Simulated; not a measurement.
# Ca2S3: one candidate structure, part 2 of 2

Aim: relax Ca2S3 from this start, A-type sesquioxide type (P-3m1, No. 164), and see where it ends.

DFT r2SCAN, scalar-relativistic, plane waves, PAW.

### 4 Relaxing cell and atoms

The input, input.yaml:

```yaml
crystal:
  lattice:
    - [4.8811962583, 0.0, 0.0]
    - [-2.4405981292, 4.2272399606, 0.0]
    - [0.0, 0.0, 5.7212044134]
  atoms:
    - { symbol: Ca, position: [0.3333333333, 0.6666666667, 0.2194767185] }
    - { symbol: Ca, position: [0.6666666667, 0.3333333333, 0.7805232815] }
    - { symbol: S, position: [0.0, 0.0, 0.0] }
    - { symbol: S, position: [0.3333333333, 0.6666666667, 0.7099328129] }
    - { symbol: S, position: [0.6666666667, 0.3333333333, 0.2900671871] }
basis:
  ecutwfc: 500
kpoints:
  mp_grid: { grid: [12, 12, 8] }
hamiltonian:
  xc: r2scan
scf:
  occupations: { method: gaussian, width: 0.1 }
output:
  forces: true
  stress: true
  eigenvalues: true
relax:
  adjacent_minimum: "off"
  f_tol: 0.01
  max_steps: 80
  cell: { stress_tol: 0.05 }
```

Command:

```console
$ dft run input.yaml --threads 1 --pin off --max-ram 2560MiB --backend cpu --events-out ev --progress --plain --runs-dir out
```

Log:

```text
Warning: RAYON_NUM_THREADS=1 ignored (pool sized by the plan → 1); use --threads N
Engine: dft, aarch64-unknown-linux-gnu
Pseudopotentials: kind: paw
Pseudopotential: Ca, paw, valence charge 10, recommended cutoff 500 eV (meta_gga), Ca.paw
Pseudopotential: S, paw, valence charge 6, recommended cutoff 500 eV (meta_gga), S.paw
Functional definition: r2SCAN
  parameter k0 = 0.174
  parameter k1 = 0.065
  parameter a1 = 4.9479
  exchange = r2scan_x(k0 = k0, k1 = k1, a1 = a1)
  correlation = r2scan_c
Crystal: 5 atoms, lattice volume = 118.051 Å³
Basis set: ecut = 500 eV, 3015 PW (Γ), exchange–correlation on 144×144×180 points (64 copies of the dense FFT grid, shifted against one another)
Bands: 24, of which v1, the nominal top of the filled ones, is band 19 counted from 1 (18 counted from 0)
Symmetry: 12 space group operations
Space group: P-3m1 (ITA 164), of the structure as read, at distance tolerance 4.9e-5 Å
k-points: 131 of 1152
Non-local potential: Ca, projectors of the file, l = 0: 3, l = 1: 2, l = 2: 2
Non-local potential: S, projectors of the file, l = 0: 2, l = 1: 2, l = 2: 2
PAW form: soft (Blöchl's): semilocal exchange-correlation on the pseudo side does not see the compensation charge
PAW frozen core: Ca, regenerated for the run's functional (the file was generated under x = pbe(κ = 0.804, μ = 0.2195149727645171), c = pbe(β = 0.06672455060314922))
PAW frozen core: S, regenerated for the run's functional (the file was generated under x = pbe(κ = 0.804, μ = 0.2195149727645171), c = pbe(β = 0.06672455060314922))
PAW one-centre angular grid: Ca, 302 points (default); XC on 160 Gauss nodes
PAW one-centre angular grid: S, 302 points (default); XC on 160 Gauss nodes
Initial density: superposition of atomic densities (neutral atoms: chi_scale 0, normalization atom), corrected by the library's trained network
Initial wavefunctions: pseudopotential atomic-orbital guess
Functional: x = r2scan, c = r2scan; τ floored in thin density (d = 2e-4 eV/Å³)
SCF iter   1: F=—  HF=-6367.825467 eV  |F-HF|=—  |Δ(HF+E_count)|=         —  Δρ=5.25e-3  dr2=2.77e-2  dr2_τ=1.13e-2  ethr=1.77e-3  ⟨swp⟩=8.1  Hψ=17765  notcnv=0
preconditioner: auto → LDOS  [metal: Δε(μ)=0.004 eV  Ē_g=8.753 eV  σ=0.100 eV  W_gap=0.02  n_scr=22 (ndim 8)  ℏωp=16.0 eV  f_vac=0.038  D(μ)=7.18/eV (n_scr^D=72)  β→1.0]
SCF iter   2: F=—  HF=-6367.925138 eV  |F-HF|=—  |Δ(HF+E_count)|=   9.97e-2  Δρ=2.14e-3  dr2=5.30e-3  dr2_τ=7.81e-4  ethr=7.30e-5  ⟨swp⟩=2.2  Hψ=7362  notcnv=0  defer=11
SCF iter   3: F=—  HF=-6367.924632 eV  |F-HF|=—  |Δ(HF+E_count)|=   5.05e-4  Δρ=7.85e-4  dr2=1.20e-3  dr2_τ=2.51e-5  ethr=1.40e-5  ⟨swp⟩=2.0  Hψ=6237  notcnv=0  defer=11
SCF iter   4: F=—  HF=-6367.924630 eV  |F-HF|=—  |Δ(HF+E_count)|=   2.63e-6  Δρ=3.01e-4  dr2=2.13e-4  dr2_τ=7.64e-6  ethr=3.15e-6  ⟨swp⟩=2.5  Hψ=4898  notcnv=0  defer=11
SCF iter   5: F=—  HF=-6367.924633 eV  |F-HF|=—  |Δ(HF+E_count)|=   3.78e-6  Δρ=1.38e-4  dr2=4.58e-5  dr2_τ=1.19e-6  ethr=5.59e-7  ⟨swp⟩=2.9  Hψ=5482  notcnv=0  defer=11
SCF iter   6: F=—  HF=-6367.924629 eV  |F-HF|=—  |Δ(HF+E_count)|=   4.58e-6  Δρ=7.70e-5  dr2=2.21e-5  dr2_τ=8.57e-8  ethr=1.21e-7  ⟨swp⟩=2.9  Hψ=5807  notcnv=0  defer=11
SCF iter   7: F=—  HF=-6367.924627 eV  |F-HF|=—  |Δ(HF+E_count)|=   2.03e-6  Δρ=5.12e-5  dr2=7.31e-6  dr2_τ=8.08e-8  ethr=5.81e-8  ⟨swp⟩=1.8  Hψ=4963  notcnv=0  defer=11
SCF iter   8: F=—  HF=-6367.924625 eV  |F-HF|=—  |Δ(HF+E_count)|=   1.73e-6  Δρ=1.84e-5  dr2=1.02e-6  dr2_τ=1.48e-8  ethr=1.92e-8  ⟨swp⟩=2.2  Hψ=5409  notcnv=0  defer=11
SCF iter   9: F=-6367.924625 eV  HF=-6367.924625 eV  |F-HF|=6.64e-9  |Δ(HF+E_count)|=   3.19e-8  Δρ=3.56e-6  dr2=2.32e-8  dr2_τ=4.87e-10  ethr=2.63e-10  ⟨swp⟩=4.4  Hψ=13335  notcnv=0
SCF 1 converged in 9 iterations: F = -6367.924625 eV  dr2 = 2.32e-8
relax step   1: F+E_penalty+E_count = -6367.92462503 eV  Δ(F+E_penalty+E_count) = +0.000e0 eV  max|allowed force component| = 2.635e-2 eV/Å  Δτ_max = 0.0000 Å  P = -0.099 GPa  Ω = 118.051 Å³  (9 SCF iters, dr2 threshold 1.00e-7 eV, accepted)
Crystal: 5 atoms, lattice volume = 117.816 Å³
Initial density: handed on by an earlier stage of this run
Initial wavefunctions: those handed on with the density
iter 1 solved again at ethr=8.34e-6 eV; its pass at ethr=3.10e-3 eV (dr2=3.17e-3 eV) is discarded
SCF iter   1: F=—  HF=-6367.920244 eV  |F-HF|=—  |Δ(HF+E_count)|=         —  Δρ=1.07e-3  dr2=3.12e-3  dr2_τ=1.41e-2  ethr=8.34e-6  ⟨swp⟩=2.0  Hψ=17545  notcnv=0
preconditioner: auto → LDOS  [metal: Δε(μ)=0.004 eV  Ē_g=8.660 eV  σ=0.100 eV  W_gap=0.02  n_scr=22 (ndim 8)  ℏωp=16.0 eV  f_vac=0.035  D(μ)=7.29/eV (n_scr^D=72)  β→1.0]
SCF iter   2: F=—  HF=-6367.925255 eV  |F-HF|=—  |Δ(HF+E_count)|=   5.01e-3  Δρ=8.06e-4  dr2=1.50e-3  dr2_τ=3.21e-5  ethr=8.21e-6  ⟨swp⟩=2.0  Hψ=5676  notcnv=0
SCF iter   3: F=—  HF=-6367.925059 eV  |F-HF|=—  |Δ(HF+E_count)|=   1.96e-4  Δρ=4.17e-4  dr2=7.01e-4  dr2_τ=2.04e-6  ethr=3.96e-6  ⟨swp⟩=2.0  Hψ=5157  notcnv=0
SCF iter   4: F=—  HF=-6367.924956 eV  |F-HF|=—  |Δ(HF+E_count)|=   1.03e-4  Δρ=2.77e-4  dr2=1.89e-4  dr2_τ=3.86e-6  ethr=1.85e-6  ⟨swp⟩=1.0  Hψ=3144  notcnv=0
SCF iter   5: F=—  HF=-6367.924921 eV  |F-HF|=—  |Δ(HF+E_count)|=   3.53e-5  Δρ=7.69e-5  dr2=1.41e-5  dr2_τ=8.00e-7  ethr=4.98e-7  ⟨swp⟩=2.2  Hψ=3986  notcnv=0
SCF iter   6: F=—  HF=-6367.924924 eV  |F-HF|=—  |Δ(HF+E_count)|=   3.17e-6  Δρ=2.77e-5  dr2=7.38e-7  dr2_τ=1.05e-7  ethr=3.70e-8  ⟨swp⟩=2.5  Hψ=4512  notcnv=0
SCF iter   7: F=-6367.924925 eV  HF=-6367.924925 eV  |F-HF|=2.61e-8  |Δ(HF+E_count)|=   8.51e-7  Δρ=5.73e-6  dr2=2.24e-8  dr2_τ=6.64e-9  ethr=1.19e-10  ⟨swp⟩=3.5  Hψ=14108  notcnv=0
the search or the solves at the SCF's close seem to have found levels that the self-consistency loop had missed (the run counts 1). By its estimate they hold under 1e-12 electrons; where the run keeps them, the occupations were computed again with them
SCF 2 converged in 7 iterations: F = -6367.924925 eV  dr2 = 2.24e-8
relax step   2: F+E_penalty+E_count = -6367.92492502 eV  Δ(F+E_penalty+E_count) = -3.000e-4 eV  max|allowed force component| = 1.468e-2 eV/Å  Δτ_max = 0.0116 Å  P = +0.035 GPa  Ω = 117.816 Å³  energy of the carried Pulay correction = +3.123e-5 eV  (7 SCF iters, dr2 threshold 4.53e-8 eV, accepted)
Crystal: 5 atoms, lattice volume = 117.873 Å³
iter 1 solved again at ethr=6.65e-7 eV; its pass at ethr=3.10e-3 eV (dr2=2.53e-4 eV) is discarded
SCF iter   1: F=—  HF=-6367.924547 eV  |F-HF|=—  |Δ(HF+E_count)|=         —  Δρ=3.00e-4  dr2=2.52e-4  dr2_τ=1.20e-3  ethr=6.65e-7  ⟨swp⟩=2.0  Hψ=17096  notcnv=0
preconditioner: auto → LDOS  [metal: Δε(μ)=0.005 eV  Ē_g=8.660 eV  σ=0.100 eV  W_gap=0.03  n_scr=22 (ndim 8)  ℏωp=16.0 eV  f_vac=0.036  D(μ)=7.26/eV (n_scr^D=72)  β→1.0]
SCF iter   2: F=—  HF=-6367.925007 eV  |F-HF|=—  |Δ(HF+E_count)|=   4.60e-4  Δρ=2.30e-4  dr2=1.18e-4  dr2_τ=2.81e-6  ethr=6.63e-7  ⟨swp⟩=2.0  Hψ=5676  notcnv=0
SCF iter   3: F=—  HF=-6367.924992 eV  |F-HF|=—  |Δ(HF+E_count)|=   1.55e-5  Δρ=1.11e-4  dr2=5.05e-5  dr2_τ=1.48e-7  ethr=3.11e-7  ⟨swp⟩=2.0  Hψ=5217  notcnv=0
SCF iter   4: F=—  HF=-6367.924984 eV  |F-HF|=—  |Δ(HF+E_count)|=   7.59e-6  Δρ=7.48e-5  dr2=1.40e-5  dr2_τ=2.61e-7  ethr=1.33e-7  ⟨swp⟩=1.3  Hψ=3887  notcnv=0
SCF iter   5: F=—  HF=-6367.924983 eV  |F-HF|=—  |Δ(HF+E_count)|=   1.08e-6  Δρ=2.18e-5  dr2=1.14e-6  dr2_τ=5.96e-8  ethr=3.67e-8  ⟨swp⟩=2.5  Hψ=4629  notcnv=0
SCF iter   6: F=—  HF=-6367.924983 eV  |F-HF|=—  |Δ(HF+E_count)|=   4.43e-7  Δρ=8.46e-6  dr2=7.82e-8  dr2_τ=8.08e-9  ethr=2.99e-9  ⟨swp⟩=2.6  Hψ=4744  notcnv=0
SCF iter   7: F=-6367.924983 eV  HF=-6367.924983 eV  |F-HF|=2.94e-9  |Δ(HF+E_count)|=   7.29e-8  Δρ=1.81e-6  dr2=1.91e-9  dr2_τ=7.63e-10  ethr=3.54e-11  ⟨swp⟩=3.0  Hψ=12937  notcnv=0
SCF 3 converged in 7 iterations: F = -6367.924983 eV  dr2 = 1.91e-9
relax step   3: F+E_penalty+E_count = -6367.92498264 eV  Δ(F+E_penalty+E_count) = -5.762e-5 eV  max|allowed force component| = 1.257e-3 eV/Å  Δτ_max = 0.0034 Å  P = +0.004 GPa  Ω = 117.873 Å³  energy of the carried Pulay correction = +2.363e-5 eV  (7 SCF iters, dr2 threshold 1.35e-8 eV, accepted)
Initial wavefunctions: pseudopotential atomic-orbital guess (no wavefunctions were taken with the density)
iter 1 solved again at ethr=7.62e-8 eV; its pass at ethr=3.10e-3 eV (dr2=2.90e-5 eV) is discarded
SCF iter   1: F=—  HF=-6367.924954 eV  |F-HF|=—  |Δ(HF+E_count)|=         —  Δρ=2.82e-6  dr2=2.67e-9  dr2_τ=2.99e-9  ethr=7.62e-8  ⟨swp⟩=3.1  Hψ=26703  notcnv=0
eigensolver tolerance schedule: the retry pair's looser diagonalisation over-reported the residual by 10860.55 of it (diagonalisation noise at 0.36 of the residual, at the tolerance the schedule requests for it); recorded, not acted on — ethr = c·dr2/N_el stays at c = 1.0e-1
preconditioner: auto → LDOS  [metal: Δε(μ)=0.005 eV  Ē_g=8.660 eV  σ=0.100 eV  W_gap=0.03  n_scr=22 (ndim 8)  ℏωp=16.0 eV  f_vac=0.036  D(μ)=7.27/eV (n_scr^D=72)  β→1.0]
SCF iter   2: F=—  HF=-6367.924955 eV  |F-HF|=—  |Δ(HF+E_count)|=   6.48e-7  Δρ=9.16e-7  dr2=8.34e-10  dr2_τ=9.15e-11  ethr=7.02e-12  ⟨swp⟩=3.0  Hψ=7269  notcnv=0
SCF iter   3: F=—  HF=-6367.924955 eV  |F-HF|=—  |Δ(HF+E_count)|=  1.74e-10  Δρ=3.46e-7  dr2=1.96e-10  dr2_τ=1.15e-11  ethr=2.20e-12  ⟨swp⟩=2.9  Hψ=6339  notcnv=0
SCF iter   4: F=—  HF=-6367.924955 eV  |F-HF|=—  |Δ(HF+E_count)|=  1.91e-11  Δρ=1.72e-7  dr2=8.30e-11  dr2_τ=1.23e-12  ethr=1.00e-12  ⟨swp⟩=2.0  Hψ=5370  notcnv=0
SCF iter   5: F=-6367.924955 eV  HF=-6367.924955 eV  |F-HF|=3.82e-11  |Δ(HF+E_count)|=  1.00e-11  Δρ=1.10e-7  dr2=4.38e-11  dr2_τ=2.56e-13  ethr=1.00e-12  ⟨swp⟩=6.2  Hψ=13025  notcnv=0
SCF 4 converged in 5 iterations: F = -6367.924955 eV  dr2 = 4.38e-11
relax step   4: F+E_penalty+E_count = -6367.92495476 eV  Δ(F+E_penalty+E_count) = +2.788e-5 eV  max|allowed force component| = 1.166e-3 eV/Å  Δτ_max = 0.0000 Å  P = +0.004 GPa  Ω = 117.873 Å³  stress off target by 1.61e-2 GPa  SCF on the basis re-selected at this cell (its energy is not comparable with the rows above)  (5 SCF iters)
basis re-selected at this cell: Δ(F+E_penalty+E_count) = +2.788e-5 eV, ΔP = -0.000 GPa vs the last step (what re-selecting the basis moved, of the pressure what is left beyond the Pulay correction that the steps carried, after the strain that the cell walked since its last selection, with what the two solves' SCF thresholds leave and, on support functions, any second-order correction that the steps lacked; it is no measure of the basis error at this ecutwfc). This SCF's stress stands 1.61e-2 GPa from its target on what of the cell is left free (relax.cell.stress_tol is 5.00e-2 GPa) and its largest allowed force component is 1.17e-3 eV/Å (relax.f_tol is 1.00e-2 eV/Å): within both
SCF converged after 5 iterations
Free energy (F): -6367.924955 eV
Harris-Foulkes:  -6367.924955 eV  (|F-HF|=3.82e-11)
Internal energy: -6367.888619 eV  (E = F + TS)
E sigma→0 (E₀):  -6367.906787 eV
Entropy (-TS):   -0.036336 eV (-7.267 meV/atom)
Fermi energy:    5.315404 eV
--- Per-component energies (eV) ---
  E_band       = -318.004792
  E_kinetic    = 874.497996
  E_local      = -1887.267402  (includes V_loc(G=0)·N_el)
  E_nonlocal   = 211.075004
  E_hartree    = 627.752543
  E_xc         = -548.611655
  E_vxc        = -671.245029  (∫ρ·V_xc dr)
  E_paw        = -3555.722682  (= ΣΔE_a)
  E_vpaw       = -137.405038  (= ΣTr[D̂ρ^β])
  E_aug_tail   = -0.000005  (compensation charges beyond the density's cutoff)
  E_vtau       = 36.834598  (kinetic-family band-sum trace: ∫τ·v_τ [+ j·A + Jᵃ·Aᵃ] dr)
  E_ewald      = -2088.841787
  E_core_change = -0.770631  (= ΣΔE_core)
  E_smearing   = -0.036336  (= −TS)
  E_closure    = 0.000000  (closes the sum)
  Σ components = -6367.924955   (vs F -6367.924955, Δ=0.00e0)
--- Forces (eV/Å), atoms counted from 1 ---
  atom   1  Ca    -0.00000000     0.00000000    -0.00116598
  atom   2  Ca    -0.00000000    -0.00000000     0.00116598
  atom   3  S      0.00000000     0.00000000     0.00000000
  atom   4  S      0.00000000     0.00000000     0.00097173
  atom   5  S      0.00000000    -0.00000000    -0.00097173
  max |Σ_I F_I| component: 4.63e-18 eV/Å
--- Stress (GPa, compression-positive) ---
        0.013426       0.000000      -0.000000
        0.000000       0.013426       0.000000
       -0.000000       0.000000      -0.016148
  P = ⅓ Tr σ = 0.0036 GPa (0.036 kbar)
--- Band table (eV; the first three rows and the last of 131) ---
  k-point 0: bands = ["-35.8544", "-35.8398", "-16.0581", "-16.0190", "-16.0190", "-15.9757", "-15.9757", "-15.9533", "-7.4848", "-6.2359", "-5.6394", "2.5909", "2.5909", "3.1554", "3.3058", "3.3058", "3.7026", "5.0617", "5.3131", "5.3131", "9.1620", "9.1620", "10.2686", "10.8113"]
  k-point 1: bands = ["-35.8540", "-35.8401", "-16.0560", "-16.0178", "-16.0178", "-15.9768", "-15.9768", "-15.9587", "-7.4516", "-6.2819", "-5.5973", "2.5574", "2.5574", "3.0947", "3.3616", "3.3616", "3.6789", "4.8898", "5.2424", "5.2424", "9.3095", "9.3095", "10.4140", "11.1157"]
  k-point 2: bands = ["-35.8531", "-35.8410", "-16.0495", "-16.0147", "-16.0147", "-15.9799", "-15.9799", "-15.9734", "-7.3628", "-6.3895", "-5.5067", "2.4892", "2.4892", "2.9493", "3.4911", "3.4911", "3.6303", "4.5177", "5.0734", "5.0734", "9.6948", "9.6948", "10.7738", "11.4944"]
  k-point 130: bands = ["-35.8463", "-35.8463", "-16.0815", "-16.0815", "-16.0376", "-15.9886", "-15.9540", "-15.9540", "-6.4506", "-6.2623", "-6.2623", "1.5937", "1.5937", "2.2840", "3.9204", "3.9204", "4.4019", "4.9640", "5.0806", "5.0806", "10.1507", "10.4484", "11.0646", "11.3025"]
--- Relaxed structure (3 steps of the walk, 3 accepted, 1 SCFs on fresh bases) ---
  F+E_penalty+E_count = -6367.92495476 eV   max|allowed force component| = 1.166e-3 eV/Å   (the final SCF, on the basis selected at the relaxed cell)
  cell:  # Å, volume = 117.8734 Å³
    - [4.880374852878661, 2.8862558984375652e-11, -2.4186451844291236e-19]
    - [-2.440187426464326, 4.226528602569231, 3.3039307646710464e-19]
    - [-2.834871365818886e-19, 2.8348713657852905e-19, 5.714506899661472]
  atoms:
    - { symbol: Ca, position: [0.3333333333333332, 0.6666666666666666, 0.22091003812650248] }
    - { symbol: Ca, position: [0.6666666666666666, 0.3333333333333333, 0.7790899618734973] }
    - { symbol: S, position: [2.56569352611899e-35, 1.1200163283970876e-35, 2.805251314851921e-36] }
    - { symbol: S, position: [0.3333333333333332, 0.6666666666666666, 0.7111265650353719] }
    - { symbol: S, position: [0.6666666666666666, 0.3333333333333333, 0.28887343496462814] }
```

It took 3.5 min on 1 thread of Arm Neoverse V2, shared host; peak memory 0.84 GiB.

Step by step:

```
step  energy from step 1 (eV/cell)  largest force component (eV/Å)  pressure (GPa)  volume (Å³)
   1                        0.0000                          0.0263           -0.10       118.05
   2                       -0.0003                          0.0147            0.03       117.82
   3                       -0.0004                          0.0013            0.00       117.87
   4                       -0.0003                          0.0012            0.00       117.87
```

Step 1 is the start. Step 4 repeats the geometry before it on a plane-wave basis chosen anew for that cell, so its energy need not be comparable with the rows above.

|  | before | after | change |
| --- | --- | --- | --- |
| a (Å) | 4.881 | 4.880 | 0.0 % |
| b (Å) | 4.881 | 4.880 | 0.0 % |
| c (Å) | 5.721 | 5.715 | -0.1 % |
| volume (Å³/atom) | 23.61 | 23.57 | -0.2 % |
| shortest distance (Å) | 2.806 | 2.801 | -0.2 % |
| space group (0.01 Å) | P-3m1 | P-3m1 | same |

Forces and stress were held to the start's 12 operations: a distortion of lower symmetry was not tested.

### 5 A further run, with the input changed

The input, input.yaml:

```yaml
crystal:
  lattice:
    - [4.8803748529, 0.0, 0.0]
    - [-2.4401874265, 4.2265286026, 0.0]
    - [0.0, 0.0, 5.7145068997]
  atoms:
    - { symbol: Ca, position: [0.3333333333, 0.6666666667, 0.2209100381] }
    - { symbol: Ca, position: [0.6666666667, 0.3333333333, 0.7790899619] }
    - { symbol: S, position: [0.0, 0.0, 0.0] }
    - { symbol: S, position: [0.3333333333, 0.6666666667, 0.711126565] }
    - { symbol: S, position: [0.6666666667, 0.3333333333, 0.288873435] }
basis:
  ecutwfc: 500
kpoints:
  mp_grid: { grid: [12, 12, 8] }
hamiltonian:
  xc: r2scan
  pseudopotentials: { kind: nc }
scf:
  occupations: { method: gaussian, width: 0.1 }
  max_iter: 60
output:
  forces: true
  eigenvalues: true
  stress: true
magnetization:
  spin_polarized: true
  spin_orbit: true
```

Command:

```console
$ dft run input.yaml --threads 1 --pin off --max-ram 2560MiB --backend cpu --events-out ev --progress --plain --runs-dir out
```

Log:

```text
Error: 2 input errors — fix all and re-run
  1. inconsistent input (magnetization.spin_orbit, magnetization.noncollinear): true requires noncollinear: true — spin–orbit coupling acts on 2-spinor wavefunctions; set both flags
  2. inconsistent input (magnetization.spin_orbit, hamiltonian.pseudopotentials.kind): true requires a fully-relativistic hamiltonian.pseudopotentials.kind (nc_fr or paw_fr), or kind: all_electron without datasets and paw, which then solves Dirac's equation on LAPW. paw_fr resolves this project's PAW files (source: dft) by j as it reads them
```

It took 0.02 s on 1 thread of Arm Neoverse V2, shared host; peak memory 0.031 GiB.

### 6 Reading the log

The program refused the input before any cycle. It says: «2 input errors — fix all and re-run 1. inconsistent input (magnetization.spin_orbit, magnetization.noncollinear): true requires noncollinear: true — spin–orbit coupling acts on 2-spinor wavefunctions; set both flags»

Look at the input: magnetization.spin_orbit is true. The potentials chosen hold no spin-orbit term, or the run isn't non-collinear.

Fix: delete magnetization.spin_orbit (the default then holds).

### 7 Results

The summary covers parts 1 to 2. Changes of volume or cell count from the first structure of part 1.

Formation energies count from the elements, computed with the same settings in runs not shown here.

```
                          quantity                                                                       value
                              cell  a = 4.880 Å, b = 4.880 Å, c = 5.715 Å, α = 90.00°, β = 90.00°, γ = 120.00°
                       space group                                                             P-3m1 (No. 164)
                            volume                                                               23.57 Å³/atom
                   gap on the mesh                                                                none (metal)
formation energy from the elements                                                              -1.422 eV/atom
```

The space group stayed P-3m1, and from the first guess the volume went from 23.38 to 23.57 Å³/atom. With -1.42 eV/atom it lies under the elements, which doesn't yet make it stable against other compounds of them. Spin polarisation is off in the runs that give these values; a magnetic solution could lie lower.
